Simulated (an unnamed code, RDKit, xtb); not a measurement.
# Isomers of C5H7NOS, a sample narrowed down, part 2 of 2

A sample of isomers of C5H7NOS is drawn. Aim: find which of them has the lowest free energy at 298.15 K, then its properties. The sample is small against all isomers, and the most stable one of this formula need not be in it.

xtb, the unnamed code and PySCF; isolated molecules.

### 7 Vibrations and thermal terms

The lowest few in one piece go on as finalists (c445a drops out). In this search the thermal terms come from GFN2-xTB at its own nearest minimum. The first, c455a:

File start.xyz:

```xyz
15
c455a
C      0.704939     2.375804     1.097665
C      1.953433     0.489094    -0.390651
C      1.252866    -1.460420    -0.832908
C      2.463258    -1.337083    -1.444197
C      3.319441    -2.211379    -2.284285
N      0.939199    -0.284648    -0.162925
O      2.921574    -0.068035    -1.157279
S      2.240265     2.133142     0.149041
H      0.758643     3.397299     1.498436
H     -0.171712     2.269574     0.445283
H      0.639927     1.649194     1.918190
H      0.584427    -2.319855    -0.830727
H      3.500302    -1.766507    -3.277323
H      2.829702    -3.184858    -2.426919
H      4.302977    -2.384406    -1.815853
```

Launch:

```
$ xtb start.xyz --gfn 2 --ohess tight
```

The program printed (excerpt; [...] marks lines left out):

```text
* xtb version 6.7.1
[...]
          :  # basis functions                  45          :
[...]
          :  # electrons                        44          :
[...]
          :  Hamiltonian                  GFN2-xTB          :
[...]
          :  net charge                          0          :
          :  unpaired electrons                  0          :
[...]
   *** convergence criteria satisfied after 12 iterations ***
[...]
   *** GEOMETRY OPTIMIZATION CONVERGED AFTER 8 ITERATIONS ***
[...]
   *** convergence criteria satisfied after 3 iterations ***
[...]
         ::                     SUMMARY                     ::
         :::::::::::::::::::::::::::::::::::::::::::::::::::::
         :: total energy             -24.510668361619 Eh    ::
         :: gradient norm              0.000089731416 Eh/a0 ::
         :: HOMO-LUMO gap              3.868260202601 eV    ::
         ::.................................................::
         :: SCC energy               -24.793659996813 Eh    ::
         :: -> isotropic ES            0.025289053509 Eh    ::
         :: -> anisotropic ES         -0.000049876885 Eh    ::
         :: -> anisotropic XC          0.012985941832 Eh    ::
         :: -> dispersion             -0.011096786545 Eh    ::
         :: repulsion energy           0.282991635194 Eh    ::
         :: add. restraining           0.000000000000 Eh    ::
         :: total charge               0.000000000000 e     ::
         :::::::::::::::::::::::::::::::::::::::::::::::::::::
[...]
        22        2.0000           -0.3706179             -10.0850 (HOMO)
        23                         -0.2284620              -6.2168 (LUMO)
[...]
molecular dipole:
                 x           y           z       tot (Debye)
 q only:       -0.164      -0.184       0.012
   full:       -0.102      -0.495      -0.153       1.342
molecular quadrupole (traceless):
[...]
          | TOTAL ENERGY              -24.510668361620 Eh   |
          | TOTAL ENTHALPY            -24.388797544500 Eh   |
          | TOTAL FREE ENERGY         -24.433065120418 Eh   |
          | GRADIENT NORM               0.000089911749 Eh/α |
[...]
```

### 8 Thermal terms of the finalists

As xtb prints them, at 298.15 K, with its own treatment of low modes:

| label | SMILES | spin | lowest mode (cm⁻¹) | zero-point (kcal/mol) | G − E (kcal/mol) |
| --- | --- | --- | --- | --- | --- |
| c455a | CSc1ncc(C)o1 | singlet | 59 | 70.3 | 48.7 |
| c897a | COc1nscc1C | singlet | 61 | 70.5 | 49.4 |
| c509b | CSCc1cnco1 | singlet | 51 | 70.7 | 49.4 |
| c047a | CCc1sncc1O | singlet | 23 | 71.0 | 50.2 |
| c663b | OCCc1cnsc1 | singlet | 44 | 71.1 | 50.2 |

### 9 Energies at the top level

Each finalist gets a single point at CCSD(T)/def2-SVP + MP2/def2-TZVPP - MP2/def2-SVP.

c455a, CCSD(T)/def2-SVP:

File input.yaml:

```yaml
basis:
  gaussian:
    orbitals: def2-SVP
crystal:
  periodic: [false, false, false]
  atoms:
    - {symbol: C, position_ang: [0.704939, 2.375804, 1.097665]}
    - {symbol: C, position_ang: [1.953433, 0.489094, -0.390651]}
    - {symbol: C, position_ang: [1.252866, -1.460420, -0.832908]}
    - {symbol: C, position_ang: [2.463258, -1.337083, -1.444197]}
    - {symbol: C, position_ang: [3.319441, -2.211379, -2.284285]}
    - {symbol: "N", position_ang: [0.939199, -0.284648, -0.162925]}
    - {symbol: O, position_ang: [2.921574, -0.068035, -1.157279]}
    - {symbol: S, position_ang: [2.240265, 2.133142, 0.149041]}
    - {symbol: H, position_ang: [0.758643, 3.397299, 1.498436]}
    - {symbol: H, position_ang: [-0.171712, 2.269574, 0.445283]}
    - {symbol: H, position_ang: [0.639927, 1.649194, 1.918190]}
    - {symbol: H, position_ang: [0.584427, -2.319855, -0.830727]}
    - {symbol: H, position_ang: [3.500302, -1.766507, -3.277323]}
    - {symbol: H, position_ang: [2.829702, -3.184858, -2.426919]}
    - {symbol: H, position_ang: [4.302977, -2.384406, -1.815853]}
correlation:
  method: ccsd_t
  frozen_orbitals: {S: 5, O: 1, H: 0, C: 1, "N": 1}
magnetization:
  spin_polarized: false
  initial_magnetization: 0
```

Launch:

```
$ dft run input.yaml --threads 4 --pin off --max-ram 7830MiB --events-out events.jsonl --progress --plain --runs-dir runs
```

The program printed (excerpt; [...] marks lines left out):

```text
Warning: RAYON_NUM_THREADS=4 ignored (pool sized by the plan → 4); use --threads N
Functional definition: HF
  name "HF"
[...]
1532 factors; integrals over basis functions are off by at most 1.3e-3 eV
[...]
mean field -19588.55127027 eV, -719.8659815856 hartree, gradient 2.1e-6 eV, S^2 0.000000; 0 other end points of the search recorded, 0 dependent functions left out
12 core orbitals not correlated: weight in the atoms' cores, before any rotation towards them, 1.000 or more for the frozen orbitals, at most 0.000 for the correlated occupied ones
reference -19588.55127027 eV, -719.8659815856 hartree; 22, 22 occupied and 117, 117 virtual orbitals, 1532 factors
second order -31.18549974 eV of doubles, -0.00000000 eV of singles
cycle   1  -31.57744661 eV  change   -3.9e-1 eV  update   1.4e-1
[...]
cycle   9  -32.67327351 eV  change   -1.2e-5 eV  update   4.2e-5
perturbative correction -1.25103010 eV, -0.0459745083 hartree
Total energy: -19622.47557388 eV, -721.1126767486 hartree
```

Wall time 43 s (4 threads of Arm Neoverse V1, shared host); peak memory 1.4 GiB.

### 10 c455a at MP2/def2-TZVPP

input.yaml: that of step 9 with these lines changed.

```diff
@@ -1,4 +1 @@
-basis:
-  gaussian:
-    orbitals: def2-SVP
 crystal:
@@ -11,3 +8,3 @@
     - {symbol: C, position_ang: [3.319441, -2.211379, -2.284285]}
-    - {symbol: "N", position_ang: [0.939199, -0.284648, -0.162925]}
+    - {symbol: N, position_ang: [0.939199, -0.284648, -0.162925]}
     - {symbol: O, position_ang: [2.921574, -0.068035, -1.157279]}
@@ -21,7 +18,4 @@
     - {symbol: H, position_ang: [4.302977, -2.384406, -1.815853]}
-correlation:
-  method: ccsd_t
-  frozen_orbitals: {S: 5, O: 1, H: 0, C: 1, "N": 1}
-magnetization:
-  spin_polarized: false
-  initial_magnetization: 0
+basis:
+  gaussian: {orbitals: def2-TZVPP}
+correlation: {method: mp2, frozen_orbitals: {S: 5, O: 1, H: 0, C: 1, "N": 1}}
```

Launch:

```
$ dft run input.yaml --threads 4 --pin off --max-ram 7830MiB --events-out events.jsonl --progress --plain --runs-dir runs
```

The program printed:

```text
Warning: RAYON_NUM_THREADS=4 ignored (pool sized by the plan → 4); use --threads N
[... 2 set-up lines as earlier in the session ...]
  exchange = exact_x
  correlation = 0
2156 factors; integrals over basis functions are off by at most 1.1e-3 eV
mean field evaluation 1: about -19596.5867 eV, gradient 4.4e1 eV
mean field evaluation 2: about -19597.1277 eV, gradient 4.4e1 eV
mean field evaluation 4: about -19602.2450 eV, gradient 6.7e0 eV
mean field evaluation 8: about -19602.3956 eV, gradient 6.2e-1 eV
mean field evaluation 16: about -19602.3977 eV, gradient 2.4e-6 eV
mean field -19602.39770649 eV, -720.3748287312 hartree, gradient 2.4e-6 eV, S^2 0.000000; 0 other end points of the search recorded, 0 dependent functions left out
12 core orbitals not correlated: weight in the atoms' cores, before any rotation towards them, 1.000 or more for the frozen orbitals, at most 0.000 for the correlated occupied ones
reference -19602.39770649 eV, -720.3748287312 hartree; 22, 22 occupied and 323, 323 virtual orbitals, 2156 factors
second order -38.65124218 eV of doubles, -0.00000000 eV of singles
Total energy: -19641.04894868 eV, -721.7952356827 hartree
```

It took 11 s on 4 threads of Arm Neoverse V1, shared host; peak memory 1.3 GiB.

### 11 c897a at CCSD(T)/def2-SVP

File input.yaml:

```yaml
crystal:
  periodic: [false, false, false]
  atoms:
    - symbol: C
      position_ang: [0.956780, 2.220592, -0.658226]
    - symbol: C
      position_ang: [1.766497, 0.056026, -0.195065]
    - symbol: C
      position_ang: [2.506567, -1.989206, 0.500777]
    - symbol: C
      position_ang: [2.307799, -1.217513, -0.613366]
    - symbol: C
      position_ang: [2.583128, -1.572604, -2.043532]
    - symbol: "N"
      position_ang: [1.568554, 0.251509, 1.084672]
    - symbol: O
      position_ang: [1.487401, 0.986448, -1.122373]
    - symbol: S
      position_ang: [2.032141, -1.126124, 1.923639]
    - symbol: H
      position_ang: [0.004521, 2.066705, -0.125600]
    - symbol: H
      position_ang: [0.796323, 2.841393, -1.549305]
    - symbol: H
      position_ang: [1.657662, 2.718592, 0.030916]
    - symbol: H
      position_ang: [2.902457, -3.004415, 0.544341]
    - symbol: H
      position_ang: [2.987718, -2.590760, -2.134287]
    - symbol: H
      position_ang: [3.305832, -0.871306, -2.492431]
    - symbol: H
      position_ang: [1.664466, -1.509304, -2.649815]
basis:
  gaussian:
    orbitals: def2-SVP
correlation:
  method: ccsd_t
  frozen_orbitals: {S: 5, O: 1, H: 0, C: 1, "N": 1}
```

Launch:

```
$ dft run input.yaml --threads 4 --pin off --max-ram 7830MiB --events-out events.jsonl --progress --plain --runs-dir runs
```

The program printed (excerpt; [...] marks lines left out):

```text
Warning: RAYON_NUM_THREADS=4 ignored (pool sized by the plan → 4); use --threads N
[... 2 set-up lines as earlier in the session ...]
[...]
1528 factors; integrals over basis functions are off by at most 1.6e-3 eV
[...]
mean field -19588.32484320 eV, -719.8576605441 hartree, gradient 3.4e-6 eV, S^2 0.000000; 0 other end points of the search recorded, 0 dependent functions left out
12 core orbitals not correlated: weight in the atoms' cores, before any rotation towards them, 1.000 or more for the frozen orbitals, at most 0.000 for the correlated occupied ones
reference -19588.32484320 eV, -719.8576605441 hartree; 22, 22 occupied and 117, 117 virtual orbitals, 1528 factors
second order -31.25782573 eV of doubles, -0.00000000 eV of singles
cycle   1  -31.56929559 eV  change   -3.1e-1 eV  update   1.5e-1
[...]
cycle  10  -32.70129610 eV  change    1.7e-5 eV  update   2.6e-5
perturbative correction -1.27941067 eV, -0.0470174749 hartree
Total energy: -19622.30554997 eV, -721.1064284848 hartree
```

Run time: 46 s. Hardware: 4 threads of Arm Neoverse V1, shared host; peak memory 1.5 GiB.

For c509b, c047a, c663b the log finds that unrestricted Hartree-Fock orbitals lie lower, a sign to watch the closed-shell reference there.

### 12 Putting it together

Energies in kcal/mol from c455a; G adds the thermal terms to the CCSD(T)/def2-SVP + MP2/def2-TZVPP - MP2/def2-SVP energy. The columns left of the relaxed level are at the tight-binding geometries.

| label | SMILES | spin | GFN2-xTB | HF/STO-3G | r2SCAN-D4/def2-SVP | B3LYP/def2-SVP | HF/def2-SVP | MP2/def2-SVP | CCSD(T)/def2-SVP + MP2/def2-TZVPP - MP2/def2-SVP | G | share at equilibrium | T1 |
| --- | --- | --- | --- | --- | --- | --- | --- | --- | --- | --- | --- | --- |
| c455a | CSc1ncc(C)o1 | singlet | 0.0 | 0.0 | 0.0 | 0.0 | 0.0 | 0.0 | 0.0 | 0.0 | 58.4 % | 0.013 |
| c897a | COc1nscc1C | singlet | 1.8 | 13.6 | 3.2 | 4.2 | 5.2 | 3.6 | -0.2 | 0.5 | 25.9 % | 0.014 |
| c047a | CCc1sncc1O | singlet | 6.5 | 22.4 | 4.5 | 6.3 | 10.5 | 1.8 | -0.6 | 0.9 | 12.1 % | 0.013 |
| c663b | OCCc1cnsc1 | singlet | 14.2 | 28.2 | 8.9 | 9.8 | 11.6 | 4.8 | 0.1 | 1.7 | 3.6 % | 0.013 |
| c509b | CSCc1cnco1 | singlet | 7.6 | 12.1 | 6.7 | 5.7 | 4.9 | 5.1 | 4.5 | 5.2 | < 0.1 % | 0.012 |

Lowest found: c455a, `CSc1ncc(C)o1`, a singlet. Bond lengths: C3–C4 1.362 Å, C4–C5 1.484 Å, C2–N6 1.296 Å, C3–N6 1.389 Å, C2–O7 1.355 Å, C4–O7 1.379 Å, C1–S8 1.821 Å, C2–S8 1.754 Å, C1–H9 1.099 Å, C1–H10 1.098 Å, C1–H11 1.098 Å, C3–H12 1.089 Å, C5–H13 1.103 Å, C5–H14 1.099 Å, C5–H15 1.103 Å. Some angles: C3–C4–C5 135.5°, C3–C4–O7 106.6°, C5–C4–O7 117.9°, C4–C3–N6 109.9°, C2–N6–C3 104.1°, N6–C2–O7 114.4°, N6–C2–S8 129.3°, O7–C2–S8 116.3°, C2–O7–C4 105.0°, C1–S8–C2 98.5°.

```xyz
15

C     0.7049    2.3758    1.0977
C     1.9534    0.4891   -0.3907
C     1.2529   -1.4604   -0.8329
C     2.4633   -1.3371   -1.4442
C     3.3194   -2.2114   -2.2843
N     0.9392   -0.2846   -0.1629
O     2.9216   -0.0680   -1.1573
S     2.2403    2.1331    0.1490
H     0.7586    3.3973    1.4984
H    -0.1717    2.2696    0.4453
H     0.6399    1.6492    1.9182
H     0.5844   -2.3199   -0.8307
H     3.5003   -1.7665   -3.2773
H     2.8297   -3.1849   -2.4269
H     4.3030   -2.3844   -1.8159
```

### 13 What came out

This closing draws on all 2 parts.

```
                                 quantity                                                                     value
                   lowest structure found                                                     CSc1ncc(C)o1, singlet
                            next finalist                             COc1nscc1C, singlet, 0.5 kcal/mol higher in G
share at equilibrium, among the finalists                                                                    58.4 %
                                   funnel  38 starts, 38 minima at GFN2-xTB, 13 screening runs, 6 relaxed, 5 ranked
```

What this shows: The search ends on `CSc1ncc(C)o1`. Its margin of 0.5 kcal/mol is inside the likely error of CCSD(T)/def2-SVP + MP2/def2-TZVPP - MP2/def2-SVP with harmonic terms (about 1.5 kcal/mol), so the order of the first two is not settled. The thermal terms turn the order: in electronic energy alone `CCc1sncc1O` is lowest. They come from GFN2-xTB, so the order rests on a rough term. With modes this soft, harmonic terms can't settle so small a difference. GFN2-xTB, HF/STO-3G, r2SCAN-D4/def2-SVP, B3LYP/def2-SVP, HF/def2-SVP and MP2/def2-SVP already put its bonding pattern lowest among the structures in one piece. 2 minima inside the window were never screened. Lowest found is not proven lowest: the search is finite, and each finalist counts with one conformer. Only 14 drawn patterns were tried, so whole families of isomers are missing, and the result ranks this sample alone.
